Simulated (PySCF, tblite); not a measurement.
# C₆H₁₃AsBN: geometry, infrared bands and NMR shifts

What infrared bands and NMR shifts should C₆H₁₃AsBN (`C#C[B@@H-](NC1CC1)[AsH2+]C`) show?

Programs: tblite 0.8.0 and PySCF 2.14.0, with density-fitted response routines of our own. Each step states its level of theory. These are calculated values for one molecule in the gas phase, unless marked as measured. Atoms are numbered from 0 throughout.

### Step 1. The starting structure

22 atoms, charge 0, multiplicity 1; geometry from: force field or distance geometry start.

Bonds of the start (Å): C0–C1 1.20, C1–B2 1.56, B2–N3 1.51, N3–C4 1.42, C4–C5 1.53, C5–C6 1.51, B2–As7 2.03, As7–C8 1.98, C6–C4 1.52, C0–H9 1.07, B2–H10 1.20, N3–H11 1.04, C4–H12 1.10, C5–H13 1.10, C5–H14 1.09, C6–H15 1.14, C6–H16 1.10, As7–H17 1.55, As7–H18 1.56, C8–H19 1.11, C8–H20 1.10, C8–H21 1.10.

### Step 2. Relaxing the molecule with GFN2-xTB

The job: settings as JSON, then the geometry in Å.

```
{"job": {"kind": "relax", "xc": "GFN2-xTB", "basis": "xTB"}, "charge": 0, "multiplicity": 1}
C      1.029800     3.441900     0.979700
C      0.851800     2.253500     0.907400
B      0.674500     0.704400     0.833100
N     -0.785600     0.358100     0.957600
C     -1.512000     0.129000    -0.236100
C     -2.993700    -0.234100    -0.109600
C     -1.974900    -1.307700    -0.418500
As     1.488400     0.000900    -0.883000
C      2.628900    -1.543200    -0.392700
H      1.162200     4.496700     1.059500
H      1.233900     0.169500     1.746500
H     -0.954400    -0.417000     1.632500
H     -1.224700     0.697900    -1.130600
H     -3.660300    -0.015800    -0.954700
H     -3.419300    -0.251400     0.898100
H     -1.804700    -2.007900     0.461500
H     -1.958800    -1.752000    -1.422700
H      0.347600    -0.403200    -1.852500
H      2.412600     1.112600    -1.460300
H      3.041100    -1.929900    -1.345300
H      3.453400    -1.212000     0.257300
H      1.953600    -2.271200     0.071200
```

Run with:

```sh
$ OMP_NUM_THREADS=1 python probes_run.py task.json out
```

This one command runs all jobs of the session in turn.

Standard output:

```text
step      E/eV     max force
  0    -703.06814    1.718
  1    -703.29987    1.404
  2    -703.56060    1.173
  3    -703.69734    1.575
  4    -703.73931    4.984
  5    -703.89313    0.780
  6    -703.95000    0.978
  7    -704.03255    0.803
  8    -704.07169    0.501
  9    -704.13373    0.623
 10    -704.20297    0.922
 11    -704.28173    0.720
 12    -704.36089    0.615
 13    -704.45851    0.716
 14    -704.55761    0.730
 15    -704.62639    0.699
 16    -704.67191    0.595
 17    -704.71785    0.488
 18    -704.76802    0.478
 19    -704.82793    0.592
 20    -704.88912    0.586
 21    -704.94665    0.574
 22    -704.99676    0.671
 23    -705.03342    0.401
 24    -705.05468    0.370
 25    -705.07042    0.318
 26    -705.08885    0.321
 27    -705.10585    0.237
 28    -705.11896    0.260
 29    -705.12913    0.237
 30    -705.14051    0.283
 31    -705.15321    0.314
 32    -705.16472    0.256
 33    -705.17157    0.150
 34    -705.17618    0.193
 35    -705.18077    0.189
 36    -705.18757    0.198
 37    -705.19560    0.266
 38    -705.20271    0.225
 39    -705.20717    0.177
 40    -705.21009    0.129
 41    -705.21321    0.125
 42    -705.21758    0.160
 43    -705.22223    0.157
 44    -705.22585    0.112
 45    -705.22808    0.127
 46    -705.22997    0.149
 47    -705.23197    0.132
 48    -705.23449    0.094
 49    -705.23659    0.116
 50    -705.23927    0.132
 51    -705.24242    0.172
 52    -705.24596    0.180
 53    -705.24953    0.169
 54    -705.25358    0.166
 55    -705.25873    0.180
 56    -705.26478    0.180
 57    -705.26945    0.152
 58    -705.27225    0.276
 59    -705.27480    0.154
 60    -705.27693    0.113
 61    -705.27853    0.058
 62    -705.27936    0.055
 63    -705.27988    0.055
 64    -705.28030    0.053
 65    -705.28075    0.047
 66    -705.28113    0.044
 67    -705.28138    0.050
 68    -705.28157    0.046
 69    -705.28177    0.031
 70    -705.28203    0.045
 71    -705.28237    0.066
 72    -705.28280    0.070
 73    -705.28328    0.046
 74    -705.28372    0.049
 75    -705.28415    0.048
 76    -705.28469    0.063
 77    -705.28557    0.084
 78    -705.28706    0.093
 79    -705.28917    0.100
 80    -705.29132    0.085
 81    -705.29296    0.089
 82    -705.29433    0.116
 83    -705.29588    0.105
 84    -705.29776    0.196
 85    -705.29937    0.123
 86    -705.30125    0.097
 87    -705.30227    0.156
 88    -705.30345    0.139
 89    -705.30496    0.119
 90    -705.30609    0.081
 91    -705.30736    0.075
 92    -705.30895    0.101
 93    -705.31068    0.108
 94    -705.31209    0.110
 95    -705.31281    0.082
 96    -705.31384    0.065
 97    -705.31456    0.057
 98    -705.31546    0.056
 99    -705.31627    0.069
100    -705.31734    0.074
101    -705.31855    0.074
102    -705.32014    0.094
103    -705.32197    0.101
104    -705.32414    0.108
105    -705.32629    0.112
106    -705.32791    0.090
107    -705.32911    0.073
108    -705.33042    0.073
109    -705.33207    0.088
110    -705.33345    0.068
111    -705.33425    0.062
112    -705.33471    0.052
113    -705.33528    0.054
114    -705.33609    0.068
115    -705.33701    0.077
116    -705.33792    0.087
117    -705.33886    0.083
118    -705.33996    0.097
119    -705.34112    0.095
120    -705.34195    0.056
121    -705.34245    0.055
122    -705.34284    0.054
123    -705.34331    0.058
124    -705.34385    0.083
125    -705.34435    0.062
126    -705.34473    0.046
127    -705.34503    0.040
128    -705.34534    0.057
129    -705.34573    0.104
130    -705.34620    0.090
131    -705.34672    0.086
132    -705.34725    0.058
133    -705.34784    0.070
134    -705.34856    0.082
135    -705.34938    0.067
136    -705.35008    0.048
137    -705.35061    0.059
138    -705.35111    0.079
139    -705.35175    0.088
140    -705.35257    0.075
141    -705.35347    0.064
142    -705.35426    0.064
143    -705.35501    0.063
144    -705.35577    0.068
145    -705.35654    0.056
146    -705.35718    0.046
147    -705.35758    0.041
148    -705.35779    0.039
149    -705.35793    0.025
150    -705.35804    0.020
151    -705.35815    0.027
152    -705.35826    0.033
153    -705.35839    0.035
154    -705.35853    0.031
155    -705.35873    0.027
156    -705.35901    0.041
157    -705.35940    0.050
158    -705.35987    0.046
159    -705.36034    0.046
160    -705.36075    0.049
161    -705.36111    0.041
162    -705.36148    0.031
163    -705.36185    0.041
164    -705.36218    0.033
165    -705.36244    0.030
166    -705.36265    0.031
167    -705.36283    0.033
168    -705.36299    0.027
169    -705.36315    0.027
170    -705.36333    0.028
171    -705.36347    0.026
172    -705.36365    0.025
173    -705.36382    0.029
174    -705.36396    0.031
175    -705.36409    0.031
176    -705.36421    0.030
177    -705.36434    0.023
178    -705.36448    0.033
179    -705.36472    0.047
180    -705.36510    0.049
181    -705.36568    0.043
182    -705.36643    0.052
183    -705.36741    0.076
184    -705.36864    0.119
185    -705.37003    0.139
186    -705.37163    0.152
187    -705.37358    0.073
188    -705.37475    0.403
189    -705.37591    0.095
190    -705.37653    0.052
191    -705.37724    0.047
192    -705.37789    0.067
193    -705.37819    0.039
194    -705.37841    0.062
195    -705.37859    0.046
196    -705.37870    0.034
197    -705.37882    0.043
198    -705.37894    0.030
199    -705.37902    0.018
200    -705.37907    0.015
201    -705.37913    0.013
202    -705.37917    0.014
203    -705.37923    0.015
204    -705.37928    0.013
205    -705.37934    0.018
206    -705.37940    0.019
207    -705.37947    0.016
208    -705.37953    0.018
209    -705.37961    0.023
210    -705.37969    0.025
211    -705.37977    0.021
212    -705.37985    0.018
213    -705.37992    0.017
214    -705.38001    0.032
215    -705.38013    0.036
216    -705.38033    0.032
217    -705.38056    0.037
218    -705.38082    0.036
219    -705.38117    0.062
220    -705.38163    0.073
221    -705.38213    0.056
222    -705.38258    0.057
223    -705.38288    0.032
224    -705.38313    0.055
225    -705.38337    0.033
226    -705.38361    0.026
227    -705.38373    0.025
228    -705.38388    0.024
229    -705.38397    0.021
230    -705.38404    0.020
231    -705.38407    0.015
232    -705.38411    0.012
233    -705.38415    0.014
234    -705.38419    0.013
235    -705.38422    0.009
```

Hardware: 1 thread of Arm Neoverse V1, shared host.

Relaxation path: (not every step is listed)

```
step  energy from step 0 (eV)  largest force (eV/Å)
   0                   0.0000                1.7183
   1                  -0.2317                1.4044
   2                  -0.4925                1.1732
   3                  -0.6292                1.5753
   4                  -0.6712                4.9843
   5                  -0.8250                0.7800
   6                  -0.8819                0.9783
   7                  -0.9644                0.8033
   8                  -1.0036                0.5006
  30                  -2.0724                0.2833
  52                  -2.1778                0.1803
  74                  -2.2156                0.0485
  96                  -2.2457                0.0649
 118                  -2.2718                0.0966
 140                  -2.2844                0.0747
 162                  -2.2933                0.0307
 184                  -2.3005                0.1189
 206                  -2.3113                0.0191
 228                  -2.3157                0.0236
 230                  -2.3159                0.0198
 231                  -2.3159                0.0151
 232                  -2.3160                0.0119
 233                  -2.3160                0.0137
 234                  -2.3161                0.0131
 235                  -2.3161                0.0092
```

Distances of close pairs at the start and the end, largest changes first:

```
   bond  before (Å)  after (Å)  change (Å)
 B2–As7       2.025      4.387      +2.362
  B2–N3       1.506      1.384      -0.121
As7–H18       1.557      1.498      -0.058
 C6–H15       1.137      1.080      -0.057
As7–H17       1.551      1.508      -0.043
  C1–B2       1.561      1.521      -0.040
  C4–C5       1.531      1.498      -0.032
 N3–H11       1.042      1.010      -0.031
```

The next job starts from the end point, and lists it.

### Step 3. Infrared spectrum with GFN2-xTB

The job: settings as JSON, then the geometry in Å.

```
{"job": {"kind": "ir", "xc": "GFN2-xTB", "basis": "xTB"}, "charge": 0, "multiplicity": 1}
C      1.430784     2.516251     0.433648
C      0.821386     1.812610     1.199146
B      0.058685     0.892252     2.139144
N     -0.975871     0.120192     1.639277
C     -1.433892     0.087555     0.292994
C     -2.830854    -0.349438    -0.027439
C     -1.669456    -1.227497    -0.397925
As     1.343493     0.222515    -2.002180
C      2.112251    -1.022755    -0.690692
H      1.972801     3.165852    -0.195654
H      0.340490     0.815236     3.275702
H     -1.479129    -0.519154     2.238031
H     -1.003773     0.889613    -0.297392
H     -3.361654     0.163414    -0.813585
H     -3.465004    -0.670611     0.786642
H     -1.524076    -2.134646     0.169889
H     -1.395479    -1.311153    -1.440915
H      1.696140    -0.634192    -3.191928
H      2.613235     0.986589    -2.222976
H      3.112557    -1.344395    -0.973867
H      2.154662    -0.538341     0.283544
H      1.472294    -1.900513    -0.605097
```

Standard output:

```text
mode    cm-1     km/mol
  1      29.9      0.13
  2      45.9      0.48
  3      55.5      0.31
  4      59.9      0.47
  5      79.5      0.67
  6      92.9      0.28
  7      97.6      0.96
  8     108.9      0.75
  9     168.5      1.13
 10     216.6      0.10
 11     251.1      2.32
 12     302.7      4.04
 13     354.2      0.22
 14     453.2      2.64
 15     564.2      1.74
 16     577.3     63.32
 17     626.5     24.51
 18     654.1      3.16
 19     660.6     27.68
 20     682.7      0.49
 21     691.6      6.86
 22     771.8    147.84
 23     788.1      0.87
 24     828.1      1.69
 25     849.6      6.44
 26     884.9     95.22
 27     891.2      3.40
 28     911.0     68.46
 29     955.3     11.81
 30    1004.4      4.19
 31    1018.5     18.20
 32    1028.7    153.18
 33    1055.5      0.07
 34    1073.1      1.78
 35    1085.3      0.67
 36    1150.0      0.41
 37    1192.7     47.19
 38    1238.8      0.17
 39    1290.3     13.29
 40    1311.9      3.90
 41    1348.8     66.97
 42    1428.9      0.42
 43    1457.8     77.71
 44    1459.4      5.18
 45    1469.6      1.34
 46    1490.2     95.54
 47    1891.5    840.21
 48    1949.9    623.53
 49    2200.8     14.16
 50    2606.1    187.76
 51    2985.3     38.69
 52    2994.2     22.87
 53    2999.3     32.52
 54    3023.4     13.87
 55    3055.4     25.47
 56    3078.6     27.17
 57    3088.7     24.49
 58    3110.7     37.85
 59    3325.6      2.31
 60    3430.2      3.32
```

Which atoms move in the most intense modes:

```
cm⁻¹  km/mol                                  atoms
 772   147.8            H10 52 %, B2 23 %, H11 14 %
 885    95.2  H19 32 %, H18 21 %, C8 15 %, H21 12 %
1029   153.2                     H18 49 %, H17 48 %
1458    77.7   N3 24 %, B2 15 %, H14 14 %, H13 14 %
1490    95.5              C4 22 %, N3 18 %, C5 12 %
1892   840.2                               H17 97 %
1950   623.5                               H18 97 %
2606   187.8                               H10 92 %
```

The optimised geometry no longer has the bonds of the starting formula, so what follows describes that rearranged structure.

### Step 4. Shielding tensors: PBE0/pcSseg-1

Settings changed since step 3:

```diff
@@ -1,2 +1,2 @@
-{"job": {"kind": "ir", "xc": "GFN2-xTB", "basis": "xTB"}, "charge": 0, "multiplicity": 1}
+{"job": {"kind": "nmr", "xc": "PBE0", "basis": "pcSseg-1"}, "charge": 0, "multiplicity": 1}
 C      1.430784     2.516251     0.433648
```

Level: GIAO PBE0/pcSseg-1 NMR shielding, non-relativistic, gas phase.

Standard output:

```text
coarse grid: 80848 points
cycle   1  E = -2550.8525468631  dE =  1.241e-01  |g| = 8.253e-01  |ddm| = 4.179e+00
cycle   2  E = -2550.8367595227  dE =  1.579e-02  |g| = 7.265e-01  |ddm| = 1.059e+00
cycle   3  E = -2550.9153981788  dE = -7.864e-02  |g| = 2.496e-01  |ddm| = 6.682e-01
cycle   4  E = -2550.9291012798  dE = -1.370e-02  |g| = 9.944e-02  |ddm| = 2.264e-01
cycle   5  E = -2550.9313908933  dE = -2.290e-03  |g| = 1.888e-02  |ddm| = 8.043e-02
cycle   6  E = -2550.9314875804  dE = -9.669e-05  |g| = 3.959e-03  |ddm| = 1.957e-02
cycle   7  E = -2550.9314912123  dE = -3.632e-06  |g| = 1.357e-03  |ddm| = 4.280e-03
final grid: 172360 points
cycle   8  E = -2550.9314882383  dE =  4.454e-07  |g| = 2.075e-03  |ddm| = 3.482e-03
cycle   9  E = -2550.9314866615  dE =  1.577e-06  |g| = 3.383e-03  |ddm| = 4.035e-03
cycle  10  E = -2550.9314891979  dE = -2.536e-06  |g| = 2.693e-04  |ddm| = 2.461e-03
cycle  11  E = -2550.9314892141  dE = -1.619e-08  |g| = 7.424e-05  |ddm| = 2.286e-04
cycle  12  E = -2550.9314892155  dE = -1.429e-09  |g| = 1.324e-05  |ddm| = 6.086e-05
cycle  13  E = -2550.9314892155  dE = -3.774e-11  |g| = 2.567e-06  |ddm| = 1.076e-05
converged SCF energy = -2550.9314892155

GIAO shielding tensors (ppm)
atom      isotropic    diamagn.    paramagn.     s11        s22        s33       span
  0 C       78.272     261.724    -183.452     10.505     16.680    207.631    197.126
  1 C       89.325     259.616    -170.291    -11.513     -4.778    284.265    295.779
  2 B       74.775     199.099    -124.324     37.371     66.111    120.844     83.473
  3 N      103.687     320.338    -216.651    -12.501    143.777    179.785    192.286
  4 C      151.850     244.629     -92.778    111.271    139.116    205.164     93.894
  5 C      175.840     258.758     -82.918    146.770    174.709    206.040     59.270
  6 C      174.924     251.000     -76.076    141.946    174.616    208.212     66.266
  7 As    1754.486    2877.816   -1123.330   1610.023   1734.940   1918.494    308.472
  8 C      188.584     251.239     -62.655    178.945    192.011    194.797     15.852
  9 H       28.943      34.320      -5.378     23.784     27.287     35.757     11.972
 10 H       27.285      28.953      -1.668     25.120     27.163     29.571      4.451
 11 H       27.673      32.472      -4.799     21.957     29.104     31.957     10.000
 12 H       27.482      32.579      -5.098     22.997     25.513     33.934     10.937
 13 H       30.770      31.415      -0.645     24.619     27.488     40.203     15.584
 14 H       31.301      31.921      -0.620     25.819     28.263     39.821     14.003
 15 H       31.458      32.500      -1.043     26.622     28.969     38.782     12.160
 16 H       30.933      32.351      -1.418     25.142     28.721     38.935     13.794
 17 H       28.703      30.655      -1.952     21.538     23.408     41.162     19.625
 18 H       29.046      31.873      -2.827     22.305     23.986     40.846     18.541
 19 H       30.132      29.808       0.324     23.154     27.466     39.777     16.623
 20 H       30.521      33.677      -3.156     24.932     29.263     37.370     12.438
 21 H       31.072      33.357      -2.286     25.937     28.959     38.319     12.382
```

It took 72 s on 1 thread of Arm Neoverse V1, shared host; peak memory 1.1 GiB.

The references, computed at this level on geometries of the same kind, shield at (ppm): ¹H TMS 31.72, ¹³C TMS 186.9, ¹⁵N NH3 267.7, ¹¹B BF3·OEt2 100.1, ⁷⁵As AsH3 1989. Their shielding less the atom's gives the shift. The references are single molecules in the gas phase, so shifts against H2O, NH3, PH3, H3PO4 or CFCl3 are not on the usual liquid scales and can be off by tens of ppm. Shifts against hydride references such as AlH4− lie on their own scale. Each atom is listed at this fixed geometry, with no averaging over motion; a spectrum would average atoms that exchange fast.

```
atoms  σ (ppm)  δ (ppm)
   C0     78.3    108.7
   C1     89.3     97.6
   C4    151.9     35.1
   C6    174.9     12.0
   C5    175.8     11.1
   C8    188.6     -1.7
  H10    27.28     4.43
  H12    27.48     4.24
  H11    27.67     4.04
  H17    28.70     3.01
   H9    28.94     2.77
  H18    29.05     2.67
  H19    30.13     1.58
  H20    30.52     1.20
  H13    30.77     0.95
  H16    30.93     0.78
  H21    31.07     0.65
  H14    31.30     0.42
  H15    31.46     0.26
   B2     74.8     25.3
   N3    103.7    164.0
  As7     1754      234
```

The run also stored atomic charges by several schemes (e):

```
atoms  Mulliken    IAO  Hirshfeld  ESP fit
   C0     -0.24  -0.21      -0.09    -0.35
   C1     -0.08  -0.13      -0.11    -0.11
   B2      0.30   0.06       0.12     0.32
   N3     -0.42  -0.33      -0.14    -0.69
   C4     -0.10  -0.02       0.01     0.46
   C5     -0.19  -0.30      -0.09    -0.54
   C6     -0.22  -0.31      -0.10    -0.24
  As7     -0.10   0.22       0.15    -0.13
   C8     -0.42  -0.60      -0.17    -0.11
```

Mayer bond orders: C0–C1 2.51, C1–B2 1.02, B2–N3 1.36, N3–C4 0.97, C4–C5 0.96, C5–C6 0.96, B2–As7 0.00, As7–C8 1.04, C6–C4 0.95.

Ring of atoms C4, C5, C6: NICS(0) -40.9, NICS(1) -8.0, NICS(1)zz -20.2 ppm (means of both faces).

In rings of three or four atoms NICS is ruled by the nearby σ bonds, so it says little on aromaticity.

### Step 5. Summary of results

| quantity | value |
| --- | --- |
| strongest single infrared mode (GFN2-xTB) | 1892 cm⁻¹, 840 km/mol |
| zero-point energy (GFN2-xTB) | 106.5 kcal/mol |
| ¹³C shifts against TMS (PBE0/pcSseg-1) | 108.7, 97.6, 35.1, 12.0, 11.1, -1.7 ppm |
| ¹H shifts against TMS (PBE0/pcSseg-1) | 4.43, 4.24, 4.04, 3.01, 2.77, 2.67, 1.58, 1.20, 0.95, 0.78, 0.65, 0.42, 0.26 ppm |
| ¹¹B shifts against BF3·OEt2 (PBE0/pcSseg-1) | 25.3 ppm |
| ¹⁵N shifts against NH3 (PBE0/pcSseg-1) | 164.0 ppm |
| ⁷⁵As shifts against AsH3 (PBE0/pcSseg-1) | 234 ppm |

In words: Relaxing lowered the energy by 2.316 eV in 235 steps; the close pair that moved most is B2–As7, from 2.025 to 4.387 Å. No mode is imaginary among the 60: a minimum at this level. The strongest single mode, at 1892 cm⁻¹, moves mainly H17. Unscaled tight-binding wavenumbers are off by several per cent, some by more. Its intensities can rank the bands wrongly. The structure rearranged or came apart on optimisation; the results belong to the end geometry, not to the formula as drawn. Shifts at one fixed geometry are not the observed spectrum, which averages over the motion. Spin-orbit coupling is left out, which matters for shieldings and couplings at and beside the heavy atoms.
